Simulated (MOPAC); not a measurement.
# C2H6AlOSi− (SMILES C#[C][AlH2-][O][SiH3]): a chain of runs

Wanted: a geometry optimisation (singlet C2H6AlOSi−, MNDOD), then a geometry optimisation (singlet C2H6AlOSi−, MNDOD), then a calculation of the kind “saddle” (singlet C2H6AlOSi−, MNDOD), then a transition-state search (singlet C2H6AlOSi−, MNDOD), then vibrational wavenumbers (singlet C2H6AlOSi−, MNDOD), then a reaction path (singlet C2H6AlOSi−, MNDOD) of C2H6AlOSi. 

Program for the calculation: MOPAC 23.2.5.

5 further runs of the same task are left out: 1 that didn't finish, 4 set aside as unsound or not needed.

### 1 Starting point

C2H6AlOSi− has 11 atoms, charge -1, and is taken as a singlet. As SMILES, `C#[C][AlH2-][O][SiH3]`. Geometry: a GFN2-xTB relaxation, a rough one for these elements and not checked as a minimum. This is one conformer, not always the lowest. The run starts from this shape.

Bond lengths: C1–C2 1.211 Å, C2–Al3 2.012 Å, Al3–O4 1.752 Å, O4–Si5 1.581 Å, C1–H6 1.060 Å, Al3–H7 1.603 Å, Al3–H8 1.603 Å, Si5–H9 1.476 Å, Si5–H10 1.475 Å, Si5–H11 1.476 Å. Some angles: C1–C2–Al3 177.7°, C2–Al3–O4 107.6°, Al3–O4–Si5 179.9°, C2–C1–H6 179.9°, C2–Al3–H7 112.4°, C2–Al3–H8 112.1°, O4–Al3–H7 106.5°, O4–Al3–H8 106.4°, O4–Si5–H9 111.2°, O4–Si5–H10 111.2°.

### 2 A structure relaxation at MNDOD (run 1)

job.mop reads:

```
MNDOD CHARGE=-1 GNORM=0.2 CYCLES=200 AUX(PRECISION=6) T=10M THREADS=1


C     -2.359030 1     1.922490 1     1.077890 1
C     -1.393720 1     1.194640 1     1.143160 1
Al     0.192180 1    -0.029590 1     1.330030 1
O      0.663240 1    -0.537640 1    -0.279500 1
Si     1.091960 1    -0.996950 1    -1.730300 1
H     -3.204200 1     2.560110 1     1.018820 1
H      1.464750 1     0.712880 1     1.962860 1
H     -0.168380 1    -1.366620 1     2.138320 1
H      1.131910 1    -2.468830 1    -1.834580 1
H      0.146690 1    -0.499280 1    -2.747950 1
H      2.434610 1    -0.491220 1    -2.078740 1
```

The run is started by

```sh
$ mopac job.mop
```

job.out:

```text
MOPAC v23.2.5
MNDOD CALCULATION RESULTS
[...]
 *  GNORM      - EXIT WHEN GRADIENT NORM DROPS BELOW 0.200
[...]
           Empirical Formula: C2 H6 O Al Si  =    11 atoms
      MOLECULAR POINT GROUP   :   C1
[...]
 CYCLE:     1 TIME:   0.008 TIME LEFT: 10.00M  GRAD.:   121.216 HEAT: -79.92919
[...]
 CYCLE:    39 TIME:   0.004 TIME LEFT: 10.00M  GRAD.:     0.178 HEAT: -92.84577
[...]
     SCF FIELD WAS ACHIEVED
[...]
          FINAL HEAT OF FORMATION =        -92.84577 KCAL/MOL =    -388.46669 KJ/MOL
          COSMO AREA              =        163.61 SQUARE ANGSTROMS
          COSMO VOLUME            =        155.68 CUBIC ANGSTROMS
          GRADIENT NORM           =          0.17778          =       0.05360 PER ATOM
          IONIZATION POTENTIAL    =          6.326254 EV
          HOMO LUMO ENERGIES (EV) =         -6.326  5.790
          NO. OF FILLED LEVELS    =         14
          MOLECULAR WEIGHT        =        101.1358         POINT GROUP:  C1
[...]
                             CARTESIAN COORDINATES
   1    C       -2.354785766     1.926019925     1.132663649
   2    C       -1.398719585     1.189203995     1.231046902
   3   Al        0.142107935     0.012741386     1.396595769
   4    O        0.673947742    -0.522384914    -0.334919002
   5   Si        1.137197259    -1.042293725    -1.806230381
   6    H       -3.184411150     2.565156053     1.047420447
   7    H        1.279041511     0.747893079     2.036863576
   8    H       -0.226694168    -1.209754208     2.179578803
   9    H        1.187085115    -2.469093681    -1.942053890
  10    H        0.285551385    -0.615919390    -2.878116302
  11    H        2.445027784    -0.605104313    -2.200228085
           Empirical Formula: C2 H6 O Al Si  =    11 atoms
[...]
              NET ATOMIC CHARGES AND DIPOLE CONTRIBUTIONS
  ATOM NO.   TYPE          CHARGE      No. of ELECS.   s-Pop       p-Pop       d-Pop
    1          C          -0.315153        4.3152     1.24389     3.07126
    2          C          -0.211840        4.2118     1.35460     2.85724
    3         Al           0.618411        2.3816     0.73120     1.34526     0.30513
    4          O          -0.562540        6.5625     1.70704     4.85550
    5         Si           1.076966        2.9230     0.93333     1.61411     0.37559
    6          H           0.114813        0.8852     0.88519
    7          H          -0.349580        1.3496     1.34958
    8          H          -0.350007        1.3500     1.35001
    9          H          -0.340495        1.3405     1.34050
   10          H          -0.339978        1.3400     1.33998
   11          H          -0.340597        1.3406     1.34060
 DIPOLE           X         Y         Z       TOTAL
 POINT-CHG.    -0.303     0.089    -1.898     1.924
 HYBRID        -0.684     0.470    -0.731     1.106
 SUM           -0.988     0.558    -2.629     2.863
[...]
 * JOB ENDED NORMALLY *
[...]
```

Wall time 0.26 s (1 thread of Arm Neoverse N1, shared host).

The path in brief:

| step | energy from the first frame kept (eV) | largest force (eV/Å) |
| --- | --- | --- |
| 0 | 0.0000 | 3.3338 |
| 2 | -0.2987 | 2.5737 |
| 4 | -0.4182 | 2.6472 |
| 6 | -0.5417 | 0.3303 |
| 8 | -0.5533 | 0.1545 |
| 10 | -0.5564 | 0.1206 |
| 12 | -0.5578 | 0.0352 |
| 14 | -0.5582 | 0.0478 |
| 16 | -0.5591 | 0.0513 |
| 18 | -0.5595 | 0.0333 |
| 20 | -0.5596 | 0.0107 |
| 22 | -0.5596 | 0.0057 |
| 24 | -0.5596 | 0.0070 |
| 26 | -0.5595 | 0.0234 |
| 28 | -0.5597 | 0.0065 |
| 30 | -0.5598 | 0.0209 |
| 32 | -0.5600 | 0.0190 |
| 34 | -0.5599 | 0.0697 |
| 36 | -0.5601 | 0.0050 |
| 38 | -0.5601 | 0.0035 |

After the run. Bond lengths: C1–C2 1.211 Å, C2–Al3 1.946 Å, Al3–O4 1.889 Å, O4–Si5 1.628 Å, C1–H6 1.051 Å, Al3–H7 1.498 Å, Al3–H8 1.498 Å, Si5–H9 1.434 Å, Si5–H10 1.434 Å, Si5–H11 1.434 Å. Some angles: C1–C2–Al3 179.7°, C2–Al3–O4 108.4°, Al3–O4–Si5 177.8°, C2–C1–H6 180.0°, C2–Al3–H7 109.9°, C2–Al3–H8 110.1°, O4–Al3–H7 108.5°, O4–Al3–H8 108.5°, O4–Si5–H9 114.4°, O4–Si5–H10 114.3°.

### 3 Base: a structure relaxation at MNDOD (run 2)

job.mop reads:

```
MNDOD CYCLES=200 GNORM=0.2 CHARGE=-1 AUX(PRECISION=9) THREADS=1
C2H6AlOSi

C     -2.359030 +1     1.922490 +1     1.077890 +1
C     -1.393720 +1     1.194640 +1     1.143160 +1
Al     0.192180 +1    -0.029590 +1     1.330030 +1
O      0.663240 +1    -0.537640 +1    -0.279500 +1
Si     1.091960 +1    -0.996950 +1    -1.730300 +1
H     -3.204200 +1     2.560110 +1     1.018820 +1
H      1.464750 +1     0.712880 +1     1.962860 +1
H     -0.168380 +1    -1.366620 +1     2.138320 +1
H      1.131910 +1    -2.468830 +1    -1.834580 +1
H     -0.213434 +1     0.047813 +1    -0.209005 +1
H      2.434610 +1    -0.491220 +1    -2.078740 +1
```

The run is started by

```sh
$ mopac job.mop
```

job.out (excerpt; [...] marks lines left out):

```text
MOPAC v23.2.5
MNDOD CALCULATION RESULTS
[...]
 *  GNORM      - EXIT WHEN GRADIENT NORM DROPS BELOW 0.200
[...]
           Empirical Formula: C2 H6 O Al Si  =    11 atoms
      MOLECULAR POINT GROUP   :   Cs
[...]
 CYCLE:     1 TIME:   0.008 TIME LEFT:  2.00D  GRAD.:   384.294 HEAT:  70.41288
[...]
 CYCLE:    41 TIME:   0.004 TIME LEFT:  2.00D  GRAD.:     0.187 HEAT: -33.68289
[...]
     SCF FIELD WAS ACHIEVED
[...]
          FINAL HEAT OF FORMATION =        -33.68289 KCAL/MOL =    -140.92921 KJ/MOL
          COSMO AREA              =        163.27 SQUARE ANGSTROMS
          COSMO VOLUME            =        157.29 CUBIC ANGSTROMS
          GRADIENT NORM           =          0.18741          =       0.05651 PER ATOM
          IONIZATION POTENTIAL    =          3.222039 EV
          HOMO LUMO ENERGIES (EV) =         -3.222  5.314
          NO. OF FILLED LEVELS    =         14
          MOLECULAR WEIGHT        =        101.1358         POINT GROUP:  Cs
[...]
                             CARTESIAN COORDINATES
   1    C       -2.354014747     1.942346267     1.514984900
   2    C       -1.407131827     1.200208961     1.380842751
   3   Al        0.117161254     0.013184950     1.205702769
   4    O        0.236052707    -0.219878490    -0.786365610
   5   Si        1.435505802    -1.282246716    -1.763701668
[...]
              NET ATOMIC CHARGES AND DIPOLE CONTRIBUTIONS
  ATOM NO.   TYPE          CHARGE      No. of ELECS.   s-Pop       p-Pop       d-Pop
    1          C          -0.283053        4.2831     1.24437     3.03868
    2          C          -0.242746        4.2427     1.35205     2.89070
    3         Al           0.629394        2.3706     0.75564     1.33783     0.27714
    4          O          -0.325491        6.3255     1.68643     4.63906
    5         Si           0.110059        3.8899     1.56792     2.11157     0.21046
    6          H           0.120321        0.8797     0.87968
    7          H          -0.325042        1.3250     1.32504
    8          H          -0.323094        1.3231     1.32309
    9          H          -0.291095        1.2911     1.29109
   10          H           0.227055        0.7729     0.77294
   11          H          -0.296308        1.2963     1.29631
 DIPOLE           X         Y         Z       TOTAL
 POINT-CHG.    -4.163     2.913    -2.147     5.516
[...]
 * JOB ENDED NORMALLY *
[...]
```

It took 0.26 s on 1 thread of Arm Neoverse N1, shared host.

Steps, from the record of the run:

| step | energy from the first frame kept (eV) | largest force (eV/Å) |
| --- | --- | --- |
| 0 | 0.0000 | 10.6934 |
| 2 | -3.0201 | 4.0133 |
| 4 | -3.6572 | 2.6452 |
| 6 | -4.0107 | 1.4314 |
| 8 | -4.1113 | 1.2380 |
| 10 | -4.2189 | 0.5489 |
| 12 | -4.3145 | 0.6942 |
| 14 | -4.4060 | 0.4511 |
| 16 | -4.4686 | 0.2650 |
| 18 | -4.4864 | 0.1724 |
| 20 | -4.4922 | 0.0840 |
| 22 | -4.4981 | 0.3594 |
| 24 | -4.5039 | 0.1415 |
| 26 | -4.5082 | 0.2054 |
| 28 | -4.5115 | 0.1694 |
| 30 | -4.5128 | 0.0402 |
| 32 | -4.5136 | 0.0480 |
| 34 | -4.5139 | 0.0216 |
| 36 | -4.5140 | 0.0119 |
| 38 | -4.5140 | 0.0042 |
| 40 | -4.5140 | 0.0050 |

After the run. Bond lengths: C1–C2 1.211 Å, C2–Al3 1.940 Å, Al3–O4 2.009 Å, O4–Si5 1.877 Å, C1–H6 1.051 Å, Al3–H7 1.480 Å, Al3–H8 1.479 Å, Si5–H9 1.462 Å, O4–H10 0.955 Å, Si5–H11 1.463 Å. Some angles: C1–C2–Al3 178.8°, C2–Al3–O4 101.9°, Al3–O4–Si5 128.3°, C2–C1–H6 179.9°, C2–Al3–H7 111.6°, C2–Al3–H8 111.8°, O4–Al3–H7 107.7°, O4–Al3–H8 107.9°, Al3–O4–H10 118.8°, Si5–O4–H10 112.9°.

### 4 A calculation of the kind “saddle” at MNDOD (run 3)

mol.mop reads:

```
MNDOD SADDLE XYZ CHARGE=-1 BAR=0.05 AUX(PRECISION=9) THREADS=1
MNDOD saddle
C#[C][AlH2-][O][SiH3]
C     -2.354786     1.926020     1.132664
C     -1.398720     1.189204     1.231047
Al     0.142108     0.012741     1.396596
O      0.673948    -0.522385    -0.334919
Si     1.137197    -1.042294    -1.806230
H     -3.184411     2.565156     1.047420
H      1.279042     0.747893     2.036864
H     -0.226694    -1.209754     2.179579
H      1.187085    -2.469094    -1.942054
H      0.285551    -0.615919    -2.878116
H      2.445028    -0.605104    -2.200228

C     -2.354015     1.942346     1.514985
C     -1.407132     1.200209     1.380843
Al     0.117161     0.013185     1.205703
O      0.236053    -0.219878    -0.786366
Si     1.435506    -1.282247    -1.763702
H     -3.176757     2.585994     1.632492
H      1.367507     0.661897     1.659317
H     -0.147584    -1.313507     1.803349
H      1.377089    -2.512520    -0.976464
H     -0.376354     0.257418    -1.342545
H      2.706996    -0.754252    -1.268811
```

The run is started by

```sh
$ mopac mol.mop
```

mol.out:

```text
MOPAC v23.2.5
MNDOD CALCULATION RESULTS
[...]
           Empirical Formula: C2 H6 O Al Si  =    11 atoms
      MOLECULAR POINT GROUP   :   C1
[...]
 GRADIENT NORM       0.187931
[...]
 GRADIENT NORM       9.142293
[...]
 GRADIENT NORM      58.144077
[...]
     SCF FIELD WAS ACHIEVED
[...]
          FINAL HEAT OF FORMATION =         19.33943 KCAL/MOL =      80.91618 KJ/MOL
          COSMO AREA              =        161.83 SQUARE ANGSTROMS
          COSMO VOLUME            =        154.10 CUBIC ANGSTROMS
          GRADIENT NORM           =          9.02308          =       2.72056 PER ATOM
          IONIZATION POTENTIAL    =          4.257321 EV
          HOMO LUMO ENERGIES (EV) =         -4.257  4.369
          NO. OF FILLED LEVELS    =         14
          MOLECULAR WEIGHT        =        101.1358         POINT GROUP:  Cs
[...]
                             CARTESIAN COORDINATES
   1    C       -2.415069477     1.955829532     1.534248736
   2    C       -1.455928299     1.216765060     1.509521155
   3   Al        0.059081326     0.019864863     1.366466938
   4    O        0.302207600    -0.234109654    -0.503910638
   5   Si        1.245993287    -1.156040321    -1.646414238
   6    H       -3.249010535     2.593047150     1.555965225
   7    H        1.306103390     0.629436809     1.915515962
   8    H       -0.231724465    -1.311915964     1.982557020
   9    H        1.282597058    -2.563614284    -1.306526474
  10    H       -0.051041001    -0.134788115    -1.814796569
  11    H        2.650342022    -0.802487056    -1.609197307
           Empirical Formula: C2 H6 O Al Si  =    11 atoms
[...]
              NET ATOMIC CHARGES AND DIPOLE CONTRIBUTIONS
  ATOM NO.   TYPE          CHARGE      No. of ELECS.   s-Pop       p-Pop       d-Pop
    1          C          -0.319287        4.3193     1.24365     3.07564
    2          C          -0.203166        4.2032     1.35274     2.85043
    3         Al           0.558993        2.4410     0.74668     1.39258     0.30174
    4          O          -0.481112        6.4811     1.74906     4.73205
    5         Si           0.443628        3.5564     1.24899     2.00065     0.30673
    6          H           0.114252        0.8857     0.88575
    7          H          -0.350279        1.3503     1.35028
    8          H          -0.351102        1.3511     1.35110
    9          H          -0.288774        1.2888     1.28877
   10          H           0.170481        0.8295     0.82952
   11          H          -0.293633        1.2936     1.29363
 DIPOLE           X         Y         Z       TOTAL
 POINT-CHG.    -2.068     1.137    -4.674     5.236
 HYBRID         0.078     0.104     1.115     1.122
 SUM           -1.990     1.241    -3.559     4.263
[...]
 * JOB ENDED NORMALLY *
[...]
```

Wall time 2 s (1 thread of Arm Neoverse N1, shared host).

(Continued in part 2 of 2.)
